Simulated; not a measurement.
# AlGaAs2 (ordered alloy on rocksalt lattice): optical response by level, part 2 of 2

How does AlGaAs2 (ordered alloy on rocksalt lattice) absorb light if electrons and holes don't interact? The runs, in order: optics with PBE on 6×6×6; optics with r2SCAN on 6×6×6.

Plane waves, PAW; no local fields, no excitons. Earlier steps stand in the parts before.

### 3 Optics, r2SCAN

Contents of input.yaml:

```yaml
crystal:
  lattice:
    - [1.8584258963, 1.0729626915, 6.2356433369]
    - [-1.8584258963, 1.0729626915, 6.2356433369]
    - [0.0, -2.145925383, 6.2356433369]
  atoms:
    - { symbol: Al, position: [1.0, 0.0, 0.0] }
    - { symbol: Ga, position: [0.5, 0.5, 0.5] }
    - { symbol: As, position: [0.2522549748, 0.2522549748, 0.2522549748] }
    - { symbol: As, position: [0.7477450252, 0.7477450252, 0.7477450252] }
kpoints:
  mp_grid: { grid: [6, 6, 6] }
hamiltonian:
  xc: r2scan
scf:
  occupations: { method: fermi_dirac, width: 0.02 }
output:
  optics:
    e_range: [0, 12]
    de: 0.05
    sigma: 0.1
    bands: { spectra_wanted_up_to: 12 }
```

Run with:

```console
dft run input.yaml --threads 4 --pin off --max-ram 3686MiB --backend cpu --events-out ev --progress --plain --runs-dir out
```

Output:

```text
Warning: RAYON_NUM_THREADS=4 ignored (pool sized by the plan → 4); use --threads N
basis.fft_grid_basis auto: the FFT boxes are laid along the combinations [[1, 0, -1], [0, 1, -1], [0, 0, 1]] of the cell's own vectors, 3.717, 3.717 and 6.595 Å long. The dense box has 30×30×50 points. Along the cell's own vectors, as sized, it would have 50×50×50, 2.78 times as many. Of the 12 symmetry operations that the crystal satisfies within crystal.symmetry.tolerance (time reversal apart; of a slab, those that keep its plane) the dense box along the cell's own vectors carries 12, and the one as laid loses 8 of those. basis.fft_grid_basis: typed keeps the cell's own vectors: state it where this run's energies or levels are differenced outside the engine with another run's, or held beside a run that keeps those vectors.
Engine: dft, aarch64-unknown-linux-gnu
Pseudopotentials: kind: paw
Pseudopotential: Al, paw, valence charge 3, recommended cutoff 500 eV (meta_gga), Al.paw
Pseudopotential: Ga, paw, valence charge 13, recommended cutoff 500 eV (meta_gga), Ga.paw
Pseudopotential: As, paw, valence charge 15, recommended cutoff 500 eV (meta_gga), As.paw
Functional definition: r2SCAN
  parameter k0 = 0.174
  parameter k1 = 0.065
  parameter a1 = 4.9479
  exchange = r2scan_x(k0 = k0, k1 = k1, a1 = a1)
  correlation = r2scan_c
Crystal: 4 atoms, lattice volume = 74.604 Å³
Basis set: ecut = 500 eV, 1895 PW (Γ), FFT grids on a1−a3, a2−a3, a3, exchange–correlation on 120×120×200 points (64 copies of the dense FFT grid, shifted against one another)
Bands: 28, of which v1, the nominal top of the filled ones, is band 23 counted from 1 (22 counted from 0)
Symmetry: 12 space group operations
Space group: R-3m (ITA 166), of the structure as read, at distance tolerance 4.2e-5 Å
k-points: 32 of 216
Non-local potential: Al, projectors of the file, l = 0: 2, l = 1: 2, l = 2: 1
Non-local potential: Ga, projectors of the file, l = 0: 2, l = 1: 2, l = 2: 3, l = 3: 1
Non-local potential: As, projectors of the file, l = 0: 2, l = 1: 2, l = 2: 3, l = 3: 1
PAW form: soft (Blöchl's): semilocal exchange-correlation on the pseudo side does not see the compensation charge
PAW frozen core: Al, regenerated for the run's functional (the file was generated under x = pbe(κ = 0.804, μ = 0.2195149727645171), c = pbe(β = 0.06672455060314922))
PAW frozen core: Ga, regenerated for the run's functional (the file was generated under x = pbe(κ = 0.804, μ = 0.2195149727645171), c = pbe(β = 0.06672455060314922))
PAW frozen core: As, regenerated for the run's functional (the file was generated under x = pbe(κ = 0.804, μ = 0.2195149727645171), c = pbe(β = 0.06672455060314922))
PAW one-centre angular grid: Al, 302 points (default); XC on 160 Gauss nodes
PAW one-centre angular grid: Ga, 590 points (default); XC on 160 Gauss nodes
PAW one-centre angular grid: As, 590 points (default); XC on 160 Gauss nodes
Initial density: superposition of atomic densities (neutral atoms: chi_scale 0, normalization atom), corrected by the library's trained network
Initial wavefunctions: pseudopotential atomic-orbital guess
Functional: x = r2scan, c = r2scan; τ floored in thin density (d = 2e-4 eV/Å³)
SCF iter   1: F=—  HF=-14060.338516 eV  |F-HF|=—  |Δ(HF+E_count)|=         —  Δρ=6.22e-3  dr2=2.32e-2  dr2_τ=8.26e-3  ethr=1.77e-3  ⟨swp⟩=6.4  Hψ=3832  notcnv=0
preconditioner: auto → Kerker (q_TF=auto, 2.517 Å⁻¹)  [metal: Δε(μ)=0.018 eV  Ē_g=13.183 eV  σ=0.020 eV  W_gap=0.22  n_scr=22 (ndim 8)  ℏωp=21.9 eV  f_vac=0.000  D(μ)=2.80/eV (n_scr^D=28)]
SCF iter   2: F=—  HF=-14060.395292 eV  |F-HF|=—  |Δ(HF+E_count)|=   5.68e-2  Δρ=3.05e-3  dr2=8.72e-3  dr2_τ=4.33e-5  ethr=5.04e-5  ⟨swp⟩=2.9  Hψ=2100  notcnv=0  defer=19
SCF iter   3: F=—  HF=-14060.394251 eV  |F-HF|=—  |Δ(HF+E_count)|=   1.04e-3  Δρ=1.99e-3  dr2=3.51e-3  dr2_τ=1.64e-5  ethr=1.90e-5  ⟨swp⟩=2.4  Hψ=1397  notcnv=0  defer=19
SCF iter   4: F=—  HF=-14060.393563 eV  |F-HF|=—  |Δ(HF+E_count)|=   6.89e-4  Δρ=5.12e-4  dr2=1.78e-4  dr2_τ=2.89e-6  ethr=7.63e-6  ⟨swp⟩=2.0  Hψ=1434  notcnv=0  defer=19
SCF iter   5: F=—  HF=-14060.393469 eV  |F-HF|=—  |Δ(HF+E_count)|=   9.36e-5  Δρ=2.27e-4  dr2=3.04e-5  dr2_τ=6.11e-7  ethr=3.87e-7  ⟨swp⟩=2.0  Hψ=1604  notcnv=0  defer=19
SCF iter   6: F=—  HF=-14060.393469 eV  |F-HF|=—  |Δ(HF+E_count)|=   3.11e-7  Δρ=5.71e-5  dr2=3.37e-6  dr2_τ=6.67e-8  ethr=6.61e-8  ⟨swp⟩=2.0  Hψ=1138  notcnv=0  defer=19
SCF iter   7: F=—  HF=-14060.393470 eV  |F-HF|=—  |Δ(HF+E_count)|=   1.85e-6  Δρ=1.63e-5  dr2=3.06e-7  dr2_τ=2.13e-9  ethr=7.33e-9  ⟨swp⟩=2.0  Hψ=1124  notcnv=0  defer=19
SCF iter   8: F=—  HF=-14060.393471 eV  |F-HF|=—  |Δ(HF+E_count)|=   1.36e-7  Δρ=3.47e-6  dr2=2.60e-8  dr2_τ=1.06e-10  ethr=6.64e-10  ⟨swp⟩=2.0  Hψ=1124  notcnv=0  defer=19
SCF iter   9: F=—  HF=-14060.393471 eV  |F-HF|=—  |Δ(HF+E_count)|=   6.22e-9  Δρ=1.16e-6  dr2=1.76e-9  dr2_τ=9.55e-12  ethr=5.65e-11  ⟨swp⟩=2.0  Hψ=1137  notcnv=0  defer=19
SCF iter  10: F=—  HF=-14060.393471 eV  |F-HF|=—  |Δ(HF+E_count)|=  5.82e-11  Δρ=3.12e-7  dr2=1.27e-10  dr2_τ=4.65e-13  ethr=3.83e-12  ⟨swp⟩=2.0  Hψ=1124  notcnv=0  defer=19
SCF iter  11: F=-14060.393471 eV  HF=-14060.393471 eV  |F-HF|=1.82e-12  |Δ(HF+E_count)|=  9.09e-12  Δρ=8.07e-8  dr2=9.88e-12  dr2_τ=5.34e-14  ethr=1.00e-12  ⟨swp⟩=4.7  Hψ=2613  notcnv=0
SCF 1 converged in 11 iterations: F = -14060.393471 eV  dr2 = 9.88e-12
NSCF: frozen V_eff on 32 k-points
Optics k sum: 0 of 32 k-points
[...]
output.optics: what the bands over the 47 summed would add to eps1, eps2 and the energy-loss function is held between a lower and an upper bound (7 Lanczos steps). eps1, eps2 and their loss function (loss_summed_bands) are given on every row as the summed bands alone make them. Along an axis, on a row where the two bounds hold the loss function to about 1 % of the greater of itself and 0.5 % of |1/eps|, its cell (loss_completed) is given, with the completed eps1 and eps2 that it is formed of (a cell that is left empty reads nan in the table and null in the record). The two bounds hold it so along every axis on all 240 rows up to 12.000 eV. The run works to bound the rows up to 12.000 eV and no higher ones: a peak of the loss function over that energy may be left empty with no warning. To have the run work for it, set output.optics.bands.spectra_wanted_up_to to a higher energy. perfect_screening_sum, loss_f_sum_n_eff and, beside carriers, perfect_screening_limit are those of loss_summed_bands: over the bounded function the two sums would run over rows that are not all bounded, and lack what the bands left out lay past the top of the energy grid. Bounded is said of the bands left out alone, which are those that the basis at basis.ecutwfc holds: it says nothing of that cutoff, of the k-point mesh, of what the sum inside its cells errs by (eps2_relative_error), of the factors of all_electron_strengths, nor of how far the SCF is converged. The bands left out are taken at the k-points, and what their mean over the points' cells stands off that by is in neither bound: the run's estimate of it, which the test of a row counts in, is 0.02 % of |eps| at the most among the values given; where the mean stood off by over 0.5 % the points' spread read 0.1 to 3 times that
SCF converged after 11 iterations
Free energy (F): -14060.393471 eV
Harris-Foulkes:  -14060.393471 eV  (|F-HF|=1.82e-12)
Internal energy: -14060.389573 eV  (E = F + TS)
E sigma→0 (E₀):  -14060.391522 eV
Entropy (-TS):   -0.003897 eV (-0.974 meV/atom)
Fermi energy:    9.852687 eV
--- Per-component energies (eV) ---
  E_band       = -502.363736
  E_kinetic    = 345.260549
  E_local      = -5539.652718  (includes V_loc(G=0)·N_el)
  E_nonlocal   = -904.251386
  E_hartree    = 2915.264407
  E_xc         = -248.056242
  E_vxc        = -260.244525  (∫ρ·V_xc dr)
  E_paw        = -6171.648323  (= ΣΔE_a)
  E_vpaw       = 12.756777  (= ΣTr[D̂ρ^β])
  E_aug_tail   = -0.000054  (compensation charges beyond the density's cutoff)
  E_vtau       = 13.238870  (kinetic-family band-sum trace: ∫τ·v_τ [+ j·A + Jᵃ·Aᵃ] dr)
  E_ewald      = -4453.677814
  E_core_change = -3.627993  (= ΣΔE_core)
  E_smearing   = -0.003897  (= −TS)
  E_closure    = 0.000000  (closes the sum)
  Σ components = -14060.393471   (vs F -14060.393471, Δ=0.00e0)
--- Band table (eV; the first three rows and the last of 32) ---
  k-point 0: bands = ["-25.9691", "-25.9691", "-25.9683", "-25.9683", "-25.9499", "-25.9499", "-25.9467", "-25.9467", "-25.9379", "-25.9368", "-5.4885", "-5.4885", "-5.4564", "-5.4352", "-5.4352", "-3.9475", "-1.6112", "1.9976", "9.7282", "9.9459", "9.9459", "10.1323", "10.1323", "11.3387", "13.4424", "13.4424", "13.4996", "15.5900"]
  k-point 1: bands = ["-25.9692", "-25.9684", "-25.9681", "-25.9675", "-25.9500", "-25.9496", "-25.9473", "-25.9469", "-25.9373", "-25.9363", "-5.5146", "-5.4833", "-5.4503", "-5.4400", "-5.4313", "-3.5751", "-1.3591", "2.4441", "7.4830", "7.7171", "9.2365", "9.5376", "9.5627", "11.7766", "13.5383", "14.6206", "14.8812", "15.7318"]
  k-point 2: bands = ["-25.9693", "-25.9687", "-25.9663", "-25.9659", "-25.9501", "-25.9490", "-25.9485", "-25.9472", "-25.9360", "-25.9354", "-5.5675", "-5.4789", "-5.4545", "-5.4306", "-5.4174", "-2.5138", "-0.8437", "3.3968", "4.9812", "5.1718", "8.4133", "8.6291", "8.6550", "10.5596", "11.5385", "15.3165", "16.0269", "16.1340"]
  k-point 31: bands = ["-25.9689", "-25.9689", "-25.9685", "-25.9685", "-25.9487", "-25.9487", "-25.9479", "-25.9479", "-25.9373", "-25.9373", "-5.4884", "-5.4884", "-5.4545", "-5.4352", "-5.4352", "-3.1349", "-3.0813", "4.9285", "5.3981", "9.7931", "9.7931", "10.1616", "10.1616", "13.4599", "13.7048", "14.7684", "14.7684", "15.2812"]
```

It took 2.6 min on 4 threads of Arm Neoverse V1, shared host; peak memory 1.2 GiB.

From the head of optics.tsv:

```
# eps2_relative_error = 0.0029
# drude_weight_relative_error = 0.0500
# drude_damping_ev = 0e0
# drude_plasma_energy_squared_ev2(xx yy zz xy xz yz) = 42.678979 42.678979 47.323086 0.000000 0.000000 -0.000000
# drude_plasma_energy_ev(xx yy zz) = 6.532915 6.532915 6.879178
# f_sum_n_eff(xx yy zz) = 18.200277 18.200277 18.230171 of n_electrons = 46.000000
# n_bands = 47
# n_bands_set_by = photon_energy
# valid_up_to_ev = 18.589067
```

The dielectric function from optics.tsv (yy equals xx), one row in 15 (narrow peaks fall between the rows):

```
E (eV)  ε₂ xx  ε₂ zz      ε₁ xx      ε₁ zz
  0.05  69.57  32.17  -16830.00  -18810.00
  0.80  10.86   7.55     -71.65     -70.58
  1.55   4.69   3.45      -0.83       0.60
  2.30  27.34  28.50       8.93       6.26
  3.05  29.65  42.38      -7.49       0.34
  3.80  15.80  18.15      -9.02     -10.73
  4.55   8.98  10.57      -7.51      -9.30
  5.30   7.23   7.05      -6.50      -8.86
  6.05   5.42   3.52      -1.64      -4.09
  6.80   5.15   5.36      -5.00      -4.96
  7.55   3.49   3.28      -4.55      -4.48
  8.30   2.36   2.22      -3.70      -3.75
  9.05   1.69   1.60      -3.04      -3.00
  9.80   1.22   1.18      -2.36      -2.40
 10.55   1.05   0.95      -1.86      -1.89
 11.30   0.86   0.79      -1.55      -1.55
```

Tallest peaks of ε₂ (mean of the periodic axes): 139.5 at 0.20 eV, 28.5 at 2.25 eV, 34.9 at 2.95 eV. The bands are partly filled, so the low end hangs on the mesh and the damping.

### 4 The levels side by side

```csv
level,mesh,tallest peak of ε₂,time
PBE,6×6×6,176.6 at 0.20 eV,1.8 min
r2SCAN,6×6×6,139.5 at 0.20 eV,2.6 min
```

### 5 Results

This closing draws on all 2 parts.

| quantity | value |
| --- | --- |
| tallest peak of ε₂, PBE | 176.6 at 0.20 eV |
| tallest peak of ε₂, r2SCAN | 139.5 at 0.20 eV |

**Reading.** The bands overlap (by 1.3 to 1.4 eV on the mesh), so no ε∞ is quoted there; free carriers add a Drude term, which without damping shows in ε₁ alone. For such bands the peaks and the Drude weight on a 6×6×6 mesh aren't converged.
